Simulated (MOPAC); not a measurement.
**BSiH2F3 (SMILES B[Si](F)(F)F) at PM6-D3H4**

What is the adiabatic ionisation energy of BSiH2F3 at PM6-D3H4? 

The calculation is run with MOPAC 23.2.5.

2 further runs of the same task are left out: 2 set aside as unsound or not needed.

## 1. Starting point

The species is BSiH2F3 (7 atoms), meant as a singlet with charge 0. As SMILES, `B[Si](F)(F)F`. All atoms were displaced at random from a relaxed shape. The run starts from this shape.

Bond lengths: B1–Si2 1.998 Å, Si2–F3 1.607 Å, Si2–F4 1.573 Å, Si2–F5 1.568 Å, B1–H6 1.175 Å, B1–H7 1.200 Å. Angles: B1–Si2–F3 109.4°, B1–Si2–F4 114.8°, B1–Si2–F5 110.7°, F3–Si2–F4 106.6°, F3–Si2–F5 107.7°, F4–Si2–F5 107.3°, Si2–B1–H6 119.7°, Si2–B1–H7 121.6°, H6–B1–H7 118.6°.

## 2. A geometry optimisation at PM6-D3H4

input.mop reads:

```
CYCLES=300 GNORM=0.02 BONDS GRADIENTS DISP PM6-D3H4 AUX(PRECISION=9) THREADS=1
optimise of BF3H2Si

B      0.221701    -1.156447     0.340288
Si    -0.172059     0.717521    -0.230171
F      1.190719     1.433143    -0.690999
F     -1.174867     0.844044    -1.434920
F     -0.767694     1.546419     0.960016
H      0.852927    -1.348496     1.312653
H     -0.113235    -2.099092    -0.322262
```

Launch:

```sh
$ mopac input.mop
```

input.out:

```text
MOPAC v23.2.5
PM6-D3H4 CALCULATION RESULTS
[...]
 *  GNORM      - EXIT WHEN GRADIENT NORM DROPS BELOW 0.020
[...]
           Empirical Formula: H2 B Si F3  =     7 atoms
      MOLECULAR POINT GROUP   :   C1
[...]
 CYCLE:     1 TIME:   0.004 TIME LEFT:  2.00D  GRAD.:    46.511 HEAT: -225.3331
[...]
 CYCLE:    31 TIME:   0.000 TIME LEFT:  2.00D  GRAD.:     0.020 HEAT: -228.1606
[...]
     SCF FIELD WAS ACHIEVED
[...]
                              SUM =       -228.16062 KCAL/MOL = FINAL HEAT OF FORMATION
          TOTAL ENERGY            =      -1572.39421 EV
          ELECTRONIC ENERGY       =      -3427.44857 EV
          CORE-CORE REPULSION     =       1855.05436 EV
          COSMO AREA              =        110.26 SQUARE ANGSTROMS
          COSMO VOLUME            =         98.13 CUBIC ANGSTROMS
          GRADIENT NORM           =          0.01954          =       0.00739 PER ATOM
          IONIZATION POTENTIAL    =          9.894001 EV
          HOMO LUMO ENERGIES (EV) =         -9.894 -1.146
          NO. OF FILLED LEVELS    =         15
          MOLECULAR WEIGHT        =         97.9065         POINT GROUP:  C1
[...]
                             CARTESIAN COORDINATES
   1    B        0.214025230    -1.072990293     0.301488717
   2   Si       -0.166111696     0.799949543    -0.248566403
   3    F        1.225432904     1.355093653    -0.677287017
   4    F       -1.184426737     0.754250708    -1.430100332
   5    F       -0.775491290     1.490794324     1.009519970
   6    H        0.817545300    -1.226191057     1.312502633
   7    H       -0.159466602    -1.959628423    -0.393324507
           Empirical Formula: H2 B Si F3  =     7 atoms
      MOLECULAR POINT GROUP   :   C1
[...]
              NET ATOMIC CHARGES AND DIPOLE CONTRIBUTIONS
  ATOM NO.   TYPE          CHARGE      No. of ELECS.   s-Pop       p-Pop       d-Pop
    1          B           0.099321        2.9007     1.17005     1.73063
    2         Si           0.641234        3.3588     1.04578     0.86078     1.45220
    3          F          -0.264470        7.2645     1.92697     5.33750
    4          F          -0.265366        7.2654     1.92759     5.33778
    5          F          -0.265087        7.2651     1.92723     5.33786
    6          H           0.026810        0.9732     0.97319
    7          H           0.027559        0.9724     0.97244
 DIPOLE           X         Y         Z       TOTAL
 POINT-CHG.     0.615    -3.046     0.893     3.234
 HYBRID        -0.236     1.338    -0.366     1.407
 SUM            0.379    -1.708     0.527     1.827
[...]
 * JOB ENDED NORMALLY *
[...]
```

It took 0.08 s on 1 thread of Intel Xeon 6975P-C (Granite Rapids), shared host.

Steps, from the record of the run:

| step | energy from the first frame kept (eV) | largest force (eV/Å) |
| --- | --- | --- |
| 0 | 0.0000 | 1.4055 |
| 2 | -0.0595 | 0.3963 |
| 4 | -0.0914 | 0.7568 |
| 6 | -0.1159 | 0.3457 |
| 8 | -0.1217 | 0.1346 |
| 10 | -0.1223 | 0.0299 |
| 12 | -0.1225 | 0.0214 |
| 14 | -0.1225 | 0.0091 |
| 16 | -0.1226 | 0.0076 |
| 18 | -0.1226 | 0.0063 |
| 20 | -0.1226 | 0.0045 |
| 22 | -0.1226 | 0.0023 |
| 24 | -0.1226 | 0.0012 |
| 26 | -0.1226 | 0.0009 |
| 28 | -0.1226 | 0.0008 |
| 30 | -0.1226 | 0.0004 |

After the run. Bond lengths: B1–Si2 1.989 Å, Si2–F3 1.558 Å, Si2–F4 1.560 Å, Si2–F5 1.559 Å, B1–H6 1.187 Å, B1–H7 1.187 Å. Angles: B1–Si2–F3 103.9°, B1–Si2–F4 107.9°, B1–Si2–F5 105.6°, F3–Si2–F4 112.6°, F3–Si2–F5 114.4°, F4–Si2–F5 111.6°, Si2–B1–H6 117.0°, Si2–B1–H7 118.8°, H6–B1–H7 124.2°.

## 3. The doublet cation: a geometry optimisation at PM6-D3H4

input.mop reads:

```
PM6-D3H4 DISP CHARGE=1 CYCLES=300 GNORM=0.05 AUX(PRECISION=9) THREADS=1
BF3H2Si optimise

B      0.214025 +1    -1.072990 +1     0.301489 +1
Si    -0.166112 +1     0.799950 +1    -0.248566 +1
F      1.225433 +1     1.355094 +1    -0.677287 +1
F     -1.184427 +1     0.754251 +1    -1.430100 +1
F     -0.775491 +1     1.490794 +1     1.009520 +1
H      0.817545 +1    -1.226191 +1     1.312503 +1
H     -0.159467 +1    -1.959628 +1    -0.393325 +1
```

Launch:

```sh
$ mopac input.mop
```

input.out:

```text
MOPAC v23.2.5
PM6-D3H4 CALCULATION RESULTS
[...]
 *  GNORM      - EXIT WHEN GRADIENT NORM DROPS BELOW 0.050
[...]
           Empirical Formula: H2 B Si F3  =     7 atoms
      MOLECULAR POINT GROUP   :   C1
[...]
 CYCLE:     1 TIME:   0.008 TIME LEFT:  2.00D  GRAD.:   102.141 HEAT: -2.767590
[...]
 CYCLE:    38 TIME:   0.000 TIME LEFT:  2.00D  GRAD.:     0.050 HEAT: -16.03438
[...]
     SCF FIELD WAS ACHIEVED
[...]
                              SUM =        -16.03438 KCAL/MOL = FINAL HEAT OF FORMATION
          TOTAL ENERGY            =      -1563.17694 EV
          ELECTRONIC ENERGY       =      -3413.17835 EV
          CORE-CORE REPULSION     =       1850.00142 EV
          COSMO AREA              =        112.89 SQUARE ANGSTROMS
          COSMO VOLUME            =        102.04 CUBIC ANGSTROMS
          GRADIENT NORM           =          0.04966          =       0.01877 PER ATOM
          IONIZATION POTENTIAL    =         14.424181 EV
          ALPHA SOMO LUMO (EV)    =        -14.424 -6.355
          BETA  SOMO LUMO (EV)    =        -18.790 -8.420
          NO. OF ALPHA ELECTRONS  =         15
          NO. OF BETA  ELECTRONS  =         14
          MOLECULAR WEIGHT        =         97.9065         POINT GROUP:  C1
[...]
                             CARTESIAN COORDINATES
   1    B        0.268512707    -1.220671252     0.348986775
   2   Si       -0.198176463     0.895461749    -0.278673360
   3    F        1.242608722     1.287323401    -0.661446345
   4    F       -1.198371691     0.737387571    -1.436165851
   5    F       -0.770637901     1.469169295     1.030063147
   6    H        0.812569272    -0.952841199     1.360888142
   7    H       -0.198772842    -1.792180913    -0.569961501
           Empirical Formula: H2 B Si F3  =     7 atoms
      MOLECULAR POINT GROUP   :   C1
[...]
              NET ATOMIC CHARGES AND DIPOLE CONTRIBUTIONS
  ATOM NO.   TYPE          CHARGE      No. of ELECS.   s-Pop       p-Pop       d-Pop
    1          B           0.539723        2.4603     1.20858     1.25169
    2         Si           1.012667        2.9873     0.86390     0.77636     1.34707
    3          F          -0.235424        7.2354     1.92603     5.30939
    4          F          -0.227412        7.2274     1.92561     5.30181
    5          F          -0.231119        7.2311     1.92575     5.30537
    6          H           0.070906        0.9291     0.92909
    7          H           0.070659        0.9293     0.92934
 DIPOLE           X         Y         Z       TOTAL
 POINT-CHG.     1.478    -7.341     2.147     7.790
 HYBRID        -0.155     0.840    -0.233     0.886
 SUM            1.323    -6.501     1.914     6.905
[...]
                    (S**2)  =    0.751743
[...]
 * JOB ENDED NORMALLY *
[...]
```

It took 0.1 s on 1 thread of Intel Xeon 6975P-C (Granite Rapids), shared host.

Steps, from the record of the run:

| step | energy from the first frame kept (eV) | largest force (eV/Å) |
| --- | --- | --- |
| 0 | 0.0000 | 3.2814 |
| 2 | -0.4205 | 2.5002 |
| 4 | -0.4830 | 1.9160 |
| 6 | -0.5390 | 0.6215 |
| 8 | -0.5571 | 0.1292 |
| 10 | -0.5676 | 0.1555 |
| 12 | -0.5722 | 0.0936 |
| 14 | -0.5744 | 0.0554 |
| 16 | -0.5748 | 0.0325 |
| 18 | -0.5749 | 0.0190 |
| 20 | -0.5751 | 0.0172 |
| 22 | -0.5752 | 0.0127 |
| 24 | -0.5752 | 0.0098 |
| 26 | -0.5753 | 0.0057 |
| 28 | -0.5753 | 0.0054 |
| 30 | -0.5753 | 0.0083 |
| 32 | -0.5753 | 0.0037 |
| 34 | -0.5753 | 0.0052 |
| 36 | -0.5753 | 0.0014 |
| 37 | -0.5753 | 0.0014 |

After the run. Bond lengths: B1–Si2 2.256 Å, Si2–F3 1.541 Å, Si2–F4 1.538 Å, Si2–F5 1.539 Å, B1–H6 1.180 Å, B1–H7 1.179 Å. Angles: B1–Si2–F3 96.6°, B1–Si2–F4 104.3°, B1–Si2–F5 101.0°, F3–Si2–F4 116.6°, F3–Si2–F5 117.6°, F4–Si2–F5 115.9°, Si2–B1–H6 97.0°, Si2–B1–H7 99.0°, H6–B1–H7 164.1°.

## 4. Results

Level: PM6-D3H4.

| quantity | value |
| --- | --- |
| run 1, PM6-D3H4: total energy at the end | -57.78442 Eh |
| run 1, PM6-D3H4: dipole moment | 1.83 D |
| run 1, PM6-D3H4: HOMO energy | -9.89 eV |
| run 1, PM6-D3H4: LUMO energy | -1.15 eV |
| run 1, PM6-D3H4: HOMO–LUMO gap | 8.75 eV |
| run 1, PM6-D3H4: dispersion energy | -1.20 kJ/mol |
| run 1, PM6-D3H4: heat of formation | -228.2 kcal/mol |
| doublet cation: total energy at the end | -57.44569 Eh |
| doublet cation: HOMO energy (over α and β) | -14.42 eV |
| doublet cation: LUMO energy (over α and β) | -8.42 eV |
| doublet cation: dispersion energy | -1.68 kJ/mol |
| doublet cation: heat of formation | -16.0 kcal/mol |
| doublet cation: ⟨S²⟩ | 0.752 |
| adiabatic ionisation energy (to the doublet cation, no zero-point term) | 9.199 eV |

**Reading.** The adiabatic ionisation energy (to the doublet cation, no zero-point term) is 9.20 eV (212 kcal/mol). The optimisation (run 1, PM6-D3H4) took 30 steps and changed the energy by -0.123 eV. The optimisation (doublet cation) took 37 steps and changed the energy by -0.575 eV.
